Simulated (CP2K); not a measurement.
# BSi2H6Cl (SMILES B[SiH2][SiH2]Cl): PM3

What is the vertical ionisation energy of BSi2H6Cl at PM3? 

Program for the calculation: CP2K 2026.2.

2 further runs of the same task are left out: 2 set aside as unsound or not needed.

**1. The system as given**

BSi2H6Cl: 10 atoms, total charge 0, spin state singlet. As SMILES, `B[SiH2][SiH2]Cl`. Geometry: relaxed at GFN2-xTB. This is one conformer, not always the lowest.

Bond lengths: B1–Si2 1.944 Å, Si2–Si3 2.338 Å, Si3–Cl4 2.038 Å, B1–H5 1.170 Å, B1–H6 1.170 Å, Si2–H7 1.477 Å, Si2–H8 1.476 Å, Si3–H9 1.465 Å, Si3–H10 1.465 Å. Some angles: B1–Si2–Si3 109.6°, Si2–Si3–Cl4 109.7°, B1–Si2–H7 116.5°, B1–Si2–H8 116.7°, Si3–Si2–H7 104.0°, Si3–Si2–H8 106.6°, Si2–B1–H5 121.8°, Si2–B1–H6 121.3°, Si2–Si3–H9 115.9°, Si2–Si3–H10 114.6°.

**2. Energy and forces at PM3**

Input file molecule.pdb:

```
HETATM    1 B    MOL A   1      -1.315   1.420  -0.234  1.00  0.00           B
HETATM    2 Si   MOL A   1       0.442   0.667  -0.587  1.00  0.00          SI
HETATM    3 Si   MOL A   1       0.679  -1.350   0.572  1.00  0.00          SI
HETATM    4 Cl   MOL A   1      -1.111  -2.322   0.635  1.00  0.00          CL
HETATM    5 H    MOL A   1      -2.229   1.209  -0.934  1.00  0.00           H
HETATM    6 H    MOL A   1      -1.524   2.047   0.732  1.00  0.00           H
HETATM    7 H    MOL A   1       1.602   1.469  -0.149  1.00  0.00           H
HETATM    8 H    MOL A   1       0.771   0.384  -1.998  1.00  0.00           H
HETATM    9 H    MOL A   1       1.609  -2.319  -0.012  1.00  0.00           H
HETATM   10 H    MOL A   1       1.075  -1.205   1.975  1.00  0.00           H
END
```

Input file gas.inp:

```
&GLOBAL
  PROJECT_NAME gas
  RUN_TYPE ENERGY_FORCE
  PRINT_LEVEL MEDIUM
&END GLOBAL
&FORCE_EVAL
  METHOD QUICKSTEP
  &DFT
    &QS
      METHOD PM3
      EPS_DEFAULT 1.0E-10
      &SE
        &COULOMB
          CUTOFF [angstrom] 50
          RC_RANGE [angstrom] 0
        &END COULOMB
        &EXCHANGE
          CUTOFF [angstrom] 50
          RC_RANGE [angstrom] 0
        &END EXCHANGE
      &END SE
    &END QS
    &POISSON
      PERIODIC NONE
      POISSON_SOLVER ANALYTIC
    &END POISSON
    &SCF
      SCF_GUESS ATOMIC
      EPS_SCF 1.0E-06
      MAX_SCF 80
      ADDED_MOS 8
      &DIAGONALIZATION
        ALGORITHM STANDARD
      &END DIAGONALIZATION
      &MIXING
        METHOD DIRECT_P_MIXING
        ALPHA 0.4
      &END MIXING
    &END SCF
    &PRINT
      &MOMENTS
        PERIODIC F
        REFERENCE COM
        MAX_MOMENT 1
      &END MOMENTS
      &MO ON
        ENERGIES T
        OCCUPATION_NUMBERS T
        NDIGITS 6
        &EACH
          QS_SCF 0
        &END EACH
        ADD_LAST NUMERIC
      &END MO
      &HIRSHFELD OFF
      &END HIRSHFELD
    &END PRINT
  &END DFT
  &SUBSYS
    &CELL
      ABC 19.8 20.4 20
      PERIODIC NONE
    &END CELL
    &TOPOLOGY
      COORD_FILE_NAME molecule.pdb
      COORD_FILE_FORMAT PDB
      CONN_FILE_FORMAT OFF
      &CENTER_COORDINATES
      &END CENTER_COORDINATES
    &END TOPOLOGY
  &END SUBSYS
  &PRINT
    &FORCES ON
    &END FORCES
  &END PRINT
&END FORCE_EVAL
```

Started as:

```bash
$ OMP_NUM_THREADS=1 cp2k.psmp -i gas.inp > gas.out 2>&1
```

The log of the run:

```text
CP2K| version string:                                       CP2K version 2026.2
[...]
 GLOBAL| Method name                                                        CP2K
[...]
 GLOBAL| Run type                                                   ENERGY_FORCE
[...]
                             - Atoms:                                         10
[...]
                             - Spherical basis functions:                     22
[...]
 Number of electrons:                                                         24
[...]
     1 P_Mix/Diag. 0.40E+00    0.0     0.83091564       -18.3618148400 -1.84E+01
[...]
    19 DIIS/Diag.  0.24E-06    0.0     0.00000055       -22.4706065765 -3.23E-12
  *** SCF run converged in    19 steps ***
  Core-core repulsion energy [eV]:                           1031.52561999508180
  Core Hamiltonian energy [eV]:                              -876.31665158670853
  Two-electron integral energy [eV]:                        -1533.33053890336441
  Electronic energy [eV]:                                   -1642.98192103839074
  Total energy [eV]:                                         -611.45630104330894
  Atomic reference energy [eV]:                               611.41937681400884
  Heat of formation [kcal/mol]:                                -0.85149302339302
[...]
 SE_DIPOLE| Moment [Debye]         -1.45821836      -1.62566824       0.21059721
 SE_DIPOLE| Derivative [a.u.]       0.00000000       0.00000000       0.00000000
 ENERGY| Total FORCE_EVAL ( QS ) energy [hartree]            -22.470606576519142
 FORCES| Atomic forces [hartree/bohr]
 FORCES|   Atom     x               y               z               |f|
 FORCES|      1  1.14631408E-02 -5.81931190E-03 -1.72701711E-03   1.29711439E-02
 FORCES|      2 -2.19923343E-03  1.12142244E-02 -4.32249892E-03   1.22179971E-02
 FORCES|      3  1.71913381E-03 -9.02911290E-03  6.06750514E-03   1.10133973E-02
 FORCES|      4 -1.25738084E-02 -6.02925001E-03  2.62276021E-05   1.39446478E-02
 FORCES|      5 -1.83792914E-03 -4.53419051E-04 -3.50751797E-03   3.98575647E-03
 FORCES|      6  6.06726092E-04  2.66662652E-03  2.93875819E-03   4.01438827E-03
 FORCES|      7 -1.27238061E-03  4.31747797E-03  3.66939788E-03   5.80724111E-03
 FORCES|      8 -4.56992387E-03 -5.71681897E-04 -3.41621701E-03   5.73424476E-03
 FORCES|      9  5.92278155E-03 -1.00750930E-03 -5.42117981E-03   8.09219419E-03
 FORCES|     10  2.74149321E-03  4.71195617E-03  5.69254201E-03   7.88183675E-03
 FORCES| Sum     2.49800181E-16 -1.57859836E-16 -6.24500451E-17
 FORCES| Total atomic force                                       3.02026267E-16
[...]
```

It took 1.2 s on 1 thread of Intel Xeon Platinum 8375C at 2.90GHz (Ice Lake), shared host; peak memory 0.18 GiB.

**3. The doublet cation at the same level**

molecule.pdb is that of step 2.

Input file run.inp:

```
&GLOBAL
 PROJECT_NAME run
 RUN_TYPE ENERGY_FORCE
 PRINT_LEVEL MEDIUM
&END GLOBAL
&FORCE_EVAL
 METHOD QS
 &DFT
  CHARGE 1
  MULTIPLICITY 2
  UNRESTRICTED_KOHN_SHAM T
  &QS
   METHOD PM3
   EPS_DEFAULT 1.0E-10
   &SE
    &COULOMB
     CUTOFF [angstrom] 50
     RC_RANGE [angstrom] 0
    &END COULOMB
    &EXCHANGE
     CUTOFF [angstrom] 50
     RC_RANGE [angstrom] 0
    &END EXCHANGE
   &END SE
  &END QS
  ! cluster boundary conditions
  &POISSON
   PERIODIC NONE
   POISSON_SOLVER ANALYTIC
  &END POISSON
  ! self-consistent field
  &SCF
   SCF_GUESS ATOMIC
   EPS_SCF 1.0E-06
   MAX_SCF 50
   &OT ON
    MINIMIZER DIIS
    PRECONDITIONER FULL_ALL
   &END OT
   &OUTER_SCF
    EPS_SCF 1.0E-06
    MAX_SCF 10
   &END OUTER_SCF
  &END SCF
  &PRINT
   &MOMENTS
    PERIODIC F
    REFERENCE COM
    MAX_MOMENT 1
   &END MOMENTS
   &MO_CUBES
    NLUMO 1
    NHOMO -1
    WRITE_CUBE F
   &END MO_CUBES
   &HIRSHFELD OFF
   &END HIRSHFELD
  &END PRINT
 &END DFT
 &SUBSYS
  &CELL
   ABC [angstrom] 19.8 20.4 20
   PERIODIC NONE
  &END CELL
  &TOPOLOGY
   COORD_FILE_NAME molecule.pdb
   COORD_FILE_FORMAT PDB
   CONN_FILE_FORMAT OFF
   &CENTER_COORDINATES
   &END CENTER_COORDINATES
  &END TOPOLOGY
 &END SUBSYS
 &PRINT
  &FORCES ON
  &END FORCES
 &END PRINT
&END FORCE_EVAL
```

Started as:

```bash
$ OMP_NUM_THREADS=1 cp2k.psmp -i run.inp > run.out 2>&1
```

The log of the run:

```text
CP2K| version string:                                       CP2K version 2026.2
[...]
 GLOBAL| Method name                                                        CP2K
[...]
 GLOBAL| Run type                                                   ENERGY_FORCE
[...]
                             - Atoms:                                         10
[...]
                             - Spherical basis functions:                     22
[...]
 Number of electrons:                                                         12
[...]
     1 OT DIIS     0.15E+00    0.0     0.17469765       -18.1664748056 -1.82E+01
[...]
    18 OT DIIS     0.15E+00    0.0     0.00000097       -22.1240029126 -1.09E-10
  *** SCF run converged in    18 steps ***
  Core-core repulsion energy [eV]:                           1031.52561999508180
  Core Hamiltonian energy [eV]:                              -843.10858564759178
  Two-electron integral energy [eV]:                        -1580.88354009024965
  Electronic energy [eV]:                                   -1633.55035569271649
  Total energy [eV]:                                         -602.02473569763470
  Atomic reference energy [eV]:                               611.41937681400884
  Heat of formation [kcal/mol]:                               216.64558799246117
[...]
 SE_DIPOLE| Moment [Debye]         -1.57220965      -1.89178982       0.31991846
 SE_DIPOLE| Derivative [a.u.]       0.00000000       0.00000000       0.00000000
 *** WARNING in qs_scf_post_se.F:140 :: Printing of MO cube files not ***
 *** implemented for Semi-Empirical method.                           ***
 ENERGY| Total FORCE_EVAL ( QS ) energy [hartree]            -22.124002912977048
 FORCES| Atomic forces [hartree/bohr]
 FORCES|   Atom     x               y               z               |f|
 FORCES|      1 -4.69430418E-04 -6.56666379E-03  5.22903760E-03   8.40739392E-03
 FORCES|      2  4.09941086E-03  3.15800037E-02 -2.30020900E-02   3.92835582E-02
 FORCES|      3 -4.95725579E-03 -4.27038492E-02  2.66758918E-02   5.05944298E-02
 FORCES|      4  2.34600417E-03  5.44930176E-03 -2.93431888E-03   6.61882561E-03
 FORCES|      5 -3.33530359E-04 -3.84188059E-04 -4.66070487E-03   4.68839129E-03
 FORCES|      6  1.96458675E-03  2.91429825E-03  2.16129069E-03   4.12600446E-03
 FORCES|      7 -1.10871471E-03 -2.35453146E-03  5.85985524E-03   6.41178369E-03
 FORCES|      8 -3.90500022E-03 -4.37169785E-03  4.22195057E-04   5.87699051E-03
 FORCES|      9  3.14941672E-03  5.54185257E-03 -1.15522265E-02   1.31941234E-02
 FORCES|     10 -7.85487001E-04  1.08954741E-02  1.80106973E-03   1.10712329E-02
 FORCES| Sum    -1.38777878E-16  1.80411242E-16  5.20417043E-17
 FORCES| Total atomic force                                       2.33486305E-16
[...]
```

It took 2.3 s on 1 thread of Intel Xeon Platinum 8375C at 2.90GHz (Ice Lake), shared host; peak memory 0.18 GiB.

**4. Outcome**

At PM3:

| quantity | value |
| --- | --- |
| singlet BSi2H6Cl: total energy | -22.47061 Eh |
| singlet BSi2H6Cl: dipole moment | 2.19 D |
| singlet BSi2H6Cl: HOMO energy | -9.52 eV |
| singlet BSi2H6Cl: LUMO energy | -1.75 eV |
| singlet BSi2H6Cl: HOMO–LUMO gap | 7.78 eV |
| singlet BSi2H6Cl: heat of formation at this unrelaxed shape | -0.9 kcal/mol |
| singlet BSi2H6Cl: largest force on an atom | 0.717 eV/Å |
| doublet cation: total energy | -22.12400 Eh |
| doublet cation: heat of formation at this unrelaxed shape | 216.6 kcal/mol |
| doublet cation: largest force on an atom | 2.602 eV/Å |
| vertical ionisation energy (to the doublet cation) | 9.432 eV |

**Reading.** The vertical ionisation energy comes to 9.43 eV (217 kcal/mol). The largest force (singlet BSi2H6Cl) is 0.72 eV/Å: the shape isn't a stationary point for this species at this level.
